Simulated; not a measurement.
**CH₄BClO₂: a reaction over two bond lengths**

How does the energy of CH4BClO2 change over two coordinates at once? A grid of runs gives the map.

Program: an electronic-structure code. Level of theory: RKS r2SCAN0-D4/def2-SVP. These are calculated values, not measurements.

### 1 Reference run: CH4BClO2, relaxed

Contents of input.yaml:

```yaml
crystal:
  periodic: [false, false, false]
  atoms:
    - { symbol: B, position_ang: [-0.603423, -1.080031, 0.841326] }
    - { symbol: O, position_ang: [-0.597044, 0.107987, -0.440839] }
    - { symbol: C, position_ang: [0.630561, 0.755825, -0.760989] }
    - { symbol: O, position_ang: [-1.393887, -0.419076, 1.625038] }
    - { symbol: H, position_ang: [-1.244251, 0.375759, 0.631467] }
    - { symbol: Cl, position_ang: [0.323954, -2.532989, 0.689062] }
    - { symbol: H, position_ang: [1.323632, 0.031762, -1.239192] }
    - { symbol: H, position_ang: [1.132863, 1.185922, 0.135284] }
    - { symbol: H, position_ang: [0.427595, 1.574841, -1.481258] }
basis:
  gaussian: { orbitals: def2-SVP }
hamiltonian:
  xc: { name: r2SCAN0 }
  dispersion: d4
output:
  forces: true
relax:
  f_tol: 0.02
  max_steps: 120
  constraints: [{ distance: [1, 4] }, { distance: [0, 1] }, { distance: [3, 4] }]
  escape_saddle: false
```

On the command line:

```sh
$ dft run input.yaml --threads 1 --pin off --max-ram 2560MiB --backend cpu --events-out ev --progress --plain --runs-dir out
```

What it wrote, shortened:

```text
Warning: RAYON_NUM_THREADS=1 ignored (pool sized by the plan → 1); use --threads N
[...]
Functional definition: r2SCAN0
[...]
1003 factors; integrals over basis functions are off by at most 2.5e-4 eV
[...]
mean field -18383.35110979 eV, -675.5756926018 hartree, gradient 3.2e-5 eV, S^2 0.000000; 0 other end points of the search recorded, 0 dependent functions left out
[...]
reference -18383.35111644 eV, -675.5756928462 hartree; 24, 24 occupied and 70, 70 virtual orbitals, 1003 factors
relax step   1: F+E_penalty+E_count = -18383.40027332 eV  Δ(F+E_penalty+E_count) = +0.000e0 eV  max|allowed force component| = 7.653e-1 eV/Å  Δτ_max = 0.0000 Å  (27 SCF iters, accepted)
[...]
relax step   3: F+E_penalty+E_count = -18383.42874535 eV  Δ(F+E_penalty+E_count) = -8.802e-4 eV  max|allowed force component| = 1.998e-1 eV/Å  Δτ_max = 0.0248 Å  (31 SCF iters, accepted)
[...]
relax step   4: F+E_penalty+E_count = -18383.43224550 eV  Δ(F+E_penalty+E_count) = -3.500e-3 eV  max|allowed force component| = 1.680e-2 eV/Å  Δτ_max = 0.0179 Å  (31 SCF iters, accepted)
  distance O 1 - H 4 held at 1.280788 Å   reaction = +5.0367e-1 eV/Å
  distance B 0 - O 1 held at 1.747963 Å   reaction = +2.3339e0 eV/Å
  distance O 3 - H 4 held at 1.281147 Å   reaction = +6.8336e-1 eV/Å
1003 factors; integrals over basis functions are off by at most 2.6e-4 eV
mean field -18383.38296307 eV, -675.5768631882 hartree, gradient 1.7e-5 eV, S^2 0.000000; 1 other end points of the search recorded, 0 dependent functions left out
[...]
reference -18383.38296971 eV, -675.5768634322 hartree; 24, 24 occupied and 70, 70 virtual orbitals, 1003 factors
Total energy: -18383.43225213 eV, -675.5786745279 hartree
Atom 0 at    -0.607352    -1.075901     0.843047 Å, force     0.025563     1.587933    -1.707496 eV/Å
Atom 1 at    -0.585088     0.113728    -0.437446 Å, force    -0.277794    -1.476016     2.139621 eV/Å
Atom 2 at     0.627195     0.750274    -0.758409 Å, force     0.013549    -0.004529    -0.016130 eV/Å
Atom 3 at    -1.385793    -0.426721     1.614668 Å, force     0.079823     0.431375    -0.525840 eV/Å
Atom 4 at    -1.240289     0.380249     0.630308 Å, force     0.163247    -0.535192     0.100827 eV/Å
Atom 5 at     0.327963    -2.507656     0.680672 Å, force     0.002483    -0.001316    -0.004961 eV/Å
Atom 6 at     1.309705     0.032336    -1.229668 Å, force    -0.001841    -0.003971     0.003274 eV/Å
Atom 7 at     1.121156     1.174317     0.127868 Å, force     0.010279     0.005175     0.009234 eV/Å
Atom 8 at     0.432503     1.559375    -1.471142 Å, force    -0.015308    -0.003458     0.001471 eV/Å
Dipole moment:     0.397712     0.196107    -0.278258 e Å
```

Run time: 15 s. Hardware: 1 thread of Intel Xeon 6975P-C (Granite Rapids), shared host; peak memory 0.22 GiB.

The steps of the relaxation:

| step | energy from step 1 (eV) | largest force component (eV/Å) |
| --- | --- | --- |
| 1 | 0.0000 | 0.7653 |
| 2 | -0.0276 | 0.2594 |
| 3 | -0.0285 | 0.1998 |
| 4 | -0.0320 | 0.0168 |

Close pairs (by a distance rule), those that changed most:

```csv
bond,before (Å),after (Å),change (Å)
B1–O4,1.295,1.274,-0.021
O2–C3,1.425,1.406,-0.018
C3–H8,1.114,1.100,-0.014
C3–H9,1.109,1.096,-0.014
C3–H7,1.111,1.097,-0.014
B1–Cl6,1.730,1.718,-0.013
```

### 2 Plan of the scan

The axes are (1) distance O2–H5 (bond that forms): 9 values from 0.873 to 2.673 Å; (2) distance B1–O2 (bond that breaks): 9 values from 1.350 to 2.550 Å.

Relaxed at each point: all other coordinates. Energies count from a guessed transition structure relaxed with its forming and breaking bonds held. Points are written as (first, second).

Of the runs on the grid, 3 are shown in the steps below; the others differ only in the two coordinates.

### 3 Grid point (2.396 Å, 1.439 Å)

Contents of input.yaml:

```yaml
crystal:
  periodic: [false, false, false]
  atoms:
    - { symbol: B, position_ang: [-0.545002, -0.729672, 0.694848] }
    - { symbol: O, position_ang: [-0.299676, 0.44725, -0.095969] }
    - { symbol: C, position_ang: [0.848338, 0.714807, -0.858071] }
    - { symbol: O, position_ang: [-1.694366, -0.778193, 1.371023] }
    - { symbol: H, position_ang: [-2.246191, 0.035382, 1.239045] }
    - { symbol: Cl, position_ang: [0.622102, -2.031609, 0.745968] }
    - { symbol: H, position_ang: [1.066645, -0.181767, -1.452243] }
    - { symbol: H, position_ang: [1.662874, 0.950923, -0.160084] }
    - { symbol: H, position_ang: [0.585276, 1.572878, -1.484618] }
basis:
  gaussian: { orbitals: def2-SVP }
hamiltonian:
  xc: { name: r2SCAN0 }
  dispersion: d4
output:
  forces: true
relax:
  f_tol: 0.02
  max_steps: 50
  escape_saddle: false
  constraints: [{ distance: [1, 4] }, { distance: [0, 1] }]
scf:
  lower_state_search: "off"
```

On the command line:

```sh
$ dft run input.yaml --threads 1 --pin off --max-ram 2560MiB --backend cpu --events-out ev --progress --plain --runs-dir out
```

What it wrote:

```text
Warning: RAYON_NUM_THREADS=1 ignored (pool sized by the plan → 1); use --threads N
The last accepted step is kept in <dir> (removed where the run ends without a failure and the disk answers)
Engine: dft, x86_64-unknown-linux-gnu
[... 1 set-up line as earlier in the session ...]
  parameter a = 0.25
  parameter k0 = 0.174
  parameter k1 = 0.065
  parameter a1 = 4.9479
  exchange = (1 - a)*r2scan_x(k0 = k0, k1 = k1, a1 = a1) + a*exact_x
  correlation = r2scan_c
these checks for a lower state are left out or cut short: stability, starts, cluster_reference, orbital_swaps, neighbouring_geometries, increment
1003 factors; integrals over basis functions are off by at most 2.9e-4 eV
mean field evaluation 1: about -18380.6950 eV, gradient 5.2e1 eV
mean field evaluation 2: about -18377.8373 eV, gradient 6.6e1 eV
mean field evaluation 4: about -18385.7603 eV, gradient 1.7e0 eV
mean field evaluation 8: about -18385.8234 eV, gradient 1.0e-1 eV
mean field evaluation 16: about -18385.8234 eV, gradient 4.8e-6 eV
mean field -18385.82342602 eV, -675.6665485474 hartree, gradient 4.7e-6 eV, S^2 0.000000; 0 other end points of the search recorded, 0 dependent functions left out
the calculation of the forces begins
reference -18385.82343287 eV, -675.6665487994 hartree; 24, 24 occupied and 70, 70 virtual orbitals, 1003 factors
relax step   1: F+E_penalty+E_count = -18385.87202475 eV  Δ(F+E_penalty+E_count) = +0.000e0 eV  max|allowed force component| = 1.344e0 eV/Å  Δτ_max = 0.0000 Å  (14 SCF iters, accepted)
  distance O 1 - H 4 held at 2.396000 Å   reaction = +4.7884e-1 eV/Å
  distance B 0 - O 1 held at 1.439000 Å   reaction = +3.1600e0 eV/Å
these checks for a lower state are left out or cut short: stability, starts, cluster_reference, orbital_swaps, neighbouring_geometries, increment
1003 factors; integrals over basis functions are off by at most 3.0e-4 eV
mean field -18385.91586470 eV, -675.6699456064 hartree, gradient 1.7e-6 eV, S^2 0.000000; 0 other end points of the search recorded, 0 dependent functions left out
the calculation of the forces begins
reference -18385.91587154 eV, -675.6699458578 hartree; 24, 24 occupied and 70, 70 virtual orbitals, 1003 factors
relax step   2: F+E_penalty+E_count = -18385.96447214 eV  Δ(F+E_penalty+E_count) = -9.245e-2 eV  max|allowed force component| = 3.061e-1 eV/Å  Δτ_max = 0.0498 Å  (21 SCF iters, accepted)
  distance O 1 - H 4 held at 2.396000 Å   reaction = -3.6488e-2 eV/Å
  distance B 0 - O 1 held at 1.439000 Å   reaction = +3.0131e0 eV/Å
these checks for a lower state are left out or cut short: stability, starts, cluster_reference, orbital_swaps, neighbouring_geometries, increment
1003 factors; integrals over basis functions are off by at most 3.0e-4 eV
mean field -18385.92377040 eV, -675.6702361356 hartree, gradient 1.7e-6 eV, S^2 0.000000; 0 other end points of the search recorded, 0 dependent functions left out
the calculation of the forces begins
reference -18385.92377722 eV, -675.6702363860 hartree; 24, 24 occupied and 70, 70 virtual orbitals, 1003 factors
relax step   3: F+E_penalty+E_count = -18385.97245496 eV  Δ(F+E_penalty+E_count) = -7.983e-3 eV  max|allowed force component| = 1.233e-1 eV/Å  Δτ_max = 0.0268 Å  (21 SCF iters, accepted)
  distance O 1 - H 4 held at 2.396000 Å   reaction = -7.9164e-2 eV/Å
  distance B 0 - O 1 held at 1.439000 Å   reaction = +3.0033e0 eV/Å
these checks for a lower state are left out or cut short: stability, starts, cluster_reference, orbital_swaps, neighbouring_geometries, increment
1003 factors; integrals over basis functions are off by at most 3.0e-4 eV
mean field evaluation 32: about -18385.8604 eV, gradient 1.4e0 eV
mean field -18385.92382271 eV, -675.6702380578 hartree, gradient 1.7e-6 eV, S^2 0.000000; 0 other end points of the search recorded, 0 dependent functions left out
the calculation of the forces begins
reference -18385.92382952 eV, -675.6702383081 hartree; 24, 24 occupied and 70, 70 virtual orbitals, 1003 factors
relax step   4: F+E_penalty+E_count = -18385.97253089 eV  Δ(F+E_penalty+E_count) = -7.593e-5 eV  max|allowed force component| = 1.140e-1 eV/Å  Δτ_max = 0.0206 Å  (21 SCF iters, accepted)
  distance O 1 - H 4 held at 2.396000 Å   reaction = -3.5025e-2 eV/Å
  distance B 0 - O 1 held at 1.439000 Å   reaction = +2.9949e0 eV/Å
these checks for a lower state are left out or cut short: stability, starts, cluster_reference, orbital_swaps, neighbouring_geometries, increment
1003 factors; integrals over basis functions are off by at most 3.0e-4 eV
mean field -18385.92528841 eV, -675.6702919213 hartree, gradient 1.7e-6 eV, S^2 0.000000; 0 other end points of the search recorded, 0 dependent functions left out
the calculation of the forces begins
reference -18385.92529522 eV, -675.6702921715 hartree; 24, 24 occupied and 70, 70 virtual orbitals, 1003 factors
relax step   5: F+E_penalty+E_count = -18385.97400375 eV  Δ(F+E_penalty+E_count) = -1.473e-3 eV  max|allowed force component| = 3.668e-2 eV/Å  Δτ_max = 0.0398 Å  (20 SCF iters, accepted)
  distance O 1 - H 4 held at 2.396000 Å   reaction = -1.6564e-2 eV/Å
  distance B 0 - O 1 held at 1.439000 Å   reaction = +2.9952e0 eV/Å
these checks for a lower state are left out or cut short: stability, starts, cluster_reference, orbital_swaps, neighbouring_geometries, increment
1003 factors; integrals over basis functions are off by at most 3.1e-4 eV
mean field -18385.92555350 eV, -675.6703016631 hartree, gradient 1.7e-6 eV, S^2 0.000000; 0 other end points of the search recorded, 0 dependent functions left out
the calculation of the forces begins
reference -18385.92556030 eV, -675.6703019132 hartree; 24, 24 occupied and 70, 70 virtual orbitals, 1003 factors
relax step   6: F+E_penalty+E_count = -18385.97427685 eV  Δ(F+E_penalty+E_count) = -2.731e-4 eV  max|allowed force component| = 3.932e-2 eV/Å  Δτ_max = 0.0278 Å  (21 SCF iters, accepted)
  distance O 1 - H 4 held at 2.396000 Å   reaction = -4.8190e-3 eV/Å
  distance B 0 - O 1 held at 1.439000 Å   reaction = +2.9905e0 eV/Å
these checks for a lower state are left out or cut short: stability, starts, cluster_reference, orbital_swaps, neighbouring_geometries, increment
1003 factors; integrals over basis functions are off by at most 3.1e-4 eV
mean field -18385.92575789 eV, -675.6703091743 hartree, gradient 1.7e-6 eV, S^2 0.000000; 0 other end points of the search recorded, 0 dependent functions left out
the calculation of the forces begins
reference -18385.92576469 eV, -675.6703094244 hartree; 24, 24 occupied and 70, 70 virtual orbitals, 1003 factors
relax step   7: F+E_penalty+E_count = -18385.97448681 eV  Δ(F+E_penalty+E_count) = -2.100e-4 eV  max|allowed force component| = 4.964e-2 eV/Å  Δτ_max = 0.0315 Å  (21 SCF iters, accepted)
  distance O 1 - H 4 held at 2.396000 Å   reaction = -3.1694e-3 eV/Å
  distance B 0 - O 1 held at 1.439000 Å   reaction = +2.9850e0 eV/Å
these checks for a lower state are left out or cut short: stability, starts, cluster_reference, orbital_swaps, neighbouring_geometries, increment
1003 factors; integrals over basis functions are off by at most 3.1e-4 eV
mean field evaluation 64: about -18385.9259 eV, gradient 5.0e-4 eV
mean field -18385.92591505 eV, -675.6703149498 hartree, gradient 1.7e-6 eV, S^2 0.000000; 0 other end points of the search recorded, 0 dependent functions left out
the calculation of the forces begins
reference -18385.92592185 eV, -675.6703151999 hartree; 24, 24 occupied and 70, 70 virtual orbitals, 1003 factors
relax step   8: F+E_penalty+E_count = -18385.97464536 eV  Δ(F+E_penalty+E_count) = -1.585e-4 eV  max|allowed force component| = 3.797e-2 eV/Å  Δτ_max = 0.0129 Å  (22 SCF iters, accepted)
  distance O 1 - H 4 held at 2.396000 Å   reaction = -1.1712e-2 eV/Å
  distance B 0 - O 1 held at 1.439000 Å   reaction = +2.9852e0 eV/Å
these checks for a lower state are left out or cut short: stability, starts, cluster_reference, orbital_swaps, neighbouring_geometries, increment
1003 factors; integrals over basis functions are off by at most 3.1e-4 eV
mean field -18385.92605364 eV, -675.6703200428 hartree, gradient 1.7e-6 eV, S^2 0.000000; 0 other end points of the search recorded, 0 dependent functions left out
the calculation of the forces begins
reference -18385.92606044 eV, -675.6703202929 hartree; 24, 24 occupied and 70, 70 virtual orbitals, 1003 factors
relax step   9: F+E_penalty+E_count = -18385.97478405 eV  Δ(F+E_penalty+E_count) = -1.387e-4 eV  max|allowed force component| = 2.829e-2 eV/Å  Δτ_max = 0.0173 Å  (21 SCF iters, accepted)
  distance O 1 - H 4 held at 2.396000 Å   reaction = -2.0582e-2 eV/Å
  distance B 0 - O 1 held at 1.439000 Å   reaction = +2.9828e0 eV/Å
these checks for a lower state are left out or cut short: stability, starts, cluster_reference, orbital_swaps, neighbouring_geometries, increment
1003 factors; integrals over basis functions are off by at most 3.1e-4 eV
mean field -18385.92610875 eV, -675.6703220681 hartree, gradient 2.8e-6 eV, S^2 0.000000; 0 other end points of the search recorded, 0 dependent functions left out
the calculation of the forces begins
reference -18385.92611555 eV, -675.6703223182 hartree; 24, 24 occupied and 70, 70 virtual orbitals, 1003 factors
relax step  10: F+E_penalty+E_count = -18385.97484043 eV  Δ(F+E_penalty+E_count) = -5.638e-5 eV  max|allowed force component| = 2.806e-2 eV/Å  Δτ_max = 0.0127 Å  (13 SCF iters, accepted)
  distance O 1 - H 4 held at 2.396000 Å   reaction = -2.4940e-2 eV/Å
  distance B 0 - O 1 held at 1.439000 Å   reaction = +2.9832e0 eV/Å
these checks for a lower state are left out or cut short: stability, starts, cluster_reference, orbital_swaps, neighbouring_geometries, increment
1003 factors; integrals over basis functions are off by at most 3.1e-4 eV
mean field -18385.92613169 eV, -675.6703229111 hartree, gradient 1.8e-6 eV, S^2 0.000000; 0 other end points of the search recorded, 0 dependent functions left out
the calculation of the forces begins
reference -18385.92613849 eV, -675.6703231612 hartree; 24, 24 occupied and 70, 70 virtual orbitals, 1003 factors
relax step  11: F+E_penalty+E_count = -18385.97486636 eV  Δ(F+E_penalty+E_count) = -2.593e-5 eV  max|allowed force component| = 2.356e-2 eV/Å  Δτ_max = 0.0149 Å  (22 SCF iters, accepted)
  distance O 1 - H 4 held at 2.396000 Å   reaction = -2.0710e-2 eV/Å
  distance B 0 - O 1 held at 1.439000 Å   reaction = +2.9874e0 eV/Å
these checks for a lower state are left out or cut short: stability, starts, cluster_reference, orbital_swaps, neighbouring_geometries, increment
1003 factors; integrals over basis functions are off by at most 3.1e-4 eV
mean field -18385.92616981 eV, -675.6703243120 hartree, gradient 2.1e-6 eV, S^2 0.000000; 0 other end points of the search recorded, 0 dependent functions left out
the calculation of the forces begins
reference -18385.92617661 eV, -675.6703245621 hartree; 24, 24 occupied and 70, 70 virtual orbitals, 1003 factors
relax step  12: F+E_penalty+E_count = -18385.97490527 eV  Δ(F+E_penalty+E_count) = -3.891e-5 eV  max|allowed force component| = 9.102e-3 eV/Å  Δτ_max = 0.0042 Å  (13 SCF iters, accepted)
  distance O 1 - H 4 held at 2.396000 Å   reaction = -2.0303e-2 eV/Å
  distance B 0 - O 1 held at 1.439000 Å   reaction = +2.9886e0 eV/Å
Total energy: -18385.97491208 eV, -675.6721155575 hartree
Atom 0 at    -0.551543    -0.673005     0.711785 Å, force     0.376856     2.407562    -1.726132 eV/Å
Atom 1 at    -0.365704     0.486050    -0.120546 Å, force    -0.364255    -2.406744     1.716690 eV/Å
Atom 2 at     0.812937     0.686689    -0.854937 Å, force    -0.001771     0.003137     0.001590 eV/Å
Atom 3 at    -1.699705    -0.801349     1.383662 Å, force     0.008073    -0.008773     0.003527 eV/Å
Atom 4 at    -2.281954    -0.057517     1.211121 Å, force    -0.016068     0.000770     0.006924 eV/Å
Atom 5 at     0.698615    -1.901667     0.849429 Å, force    -0.003711     0.004101    -0.000501 eV/Å
Atom 6 at     0.986856    -0.123487    -1.574895 Å, force     0.000102    -0.000836    -0.001095 eV/Å
Atom 7 at     1.692351     0.756996    -0.201644 Å, force     0.000341    -0.000007    -0.000211 eV/Å
Atom 8 at     0.708147     1.627290    -1.404076 Å, force     0.000432     0.000789    -0.000793 eV/Å
Dipole moment:    -0.036713     0.342552    -0.198622 e Å
Checks for a lower state left out: stability, starts, cluster_reference, orbital_swaps, neighbouring_geometries, increment
```

It took 31 s on 1 thread of Intel Xeon 6975P-C (Granite Rapids), shared host; peak memory 0.19 GiB.

Relaxation path:

```csv
step,energy from step 1 (eV),largest force component (eV/Å)
1,0.0000,1.3437
2,-0.0924,0.3061
3,-0.1004,0.1233
4,-0.1005,0.1140
5,-0.1020,0.0367
6,-0.1023,0.0393
7,-0.1025,0.0496
8,-0.1026,0.0380
9,-0.1028,0.0283
10,-0.1028,0.0281
11,-0.1028,0.0236
12,-0.1029,0.0091
```

Close pairs (by a distance rule), those that changed most:

| bond | before (Å) | after (Å) | change (Å) |
| --- | --- | --- | --- |
| O4–H5 | 0.992 | 0.960 | -0.032 |
| B1–Cl6 | 1.749 | 1.758 | +0.009 |
| B1–O4 | 1.334 | 1.336 | +0.002 |
| C3–H8 | 1.098 | 1.098 | -0.001 |
| O2–C3 | 1.404 | 1.403 | -0.001 |
| C3–H9 | 1.095 | 1.094 | -0.000 |
| C3–H7 | 1.098 | 1.098 | +0.000 |
| B1–O2 | 1.439 | 1.439 | +0.000 |

That is −245 kJ/mol from the zero.

(Continued in part 2 of 2.)
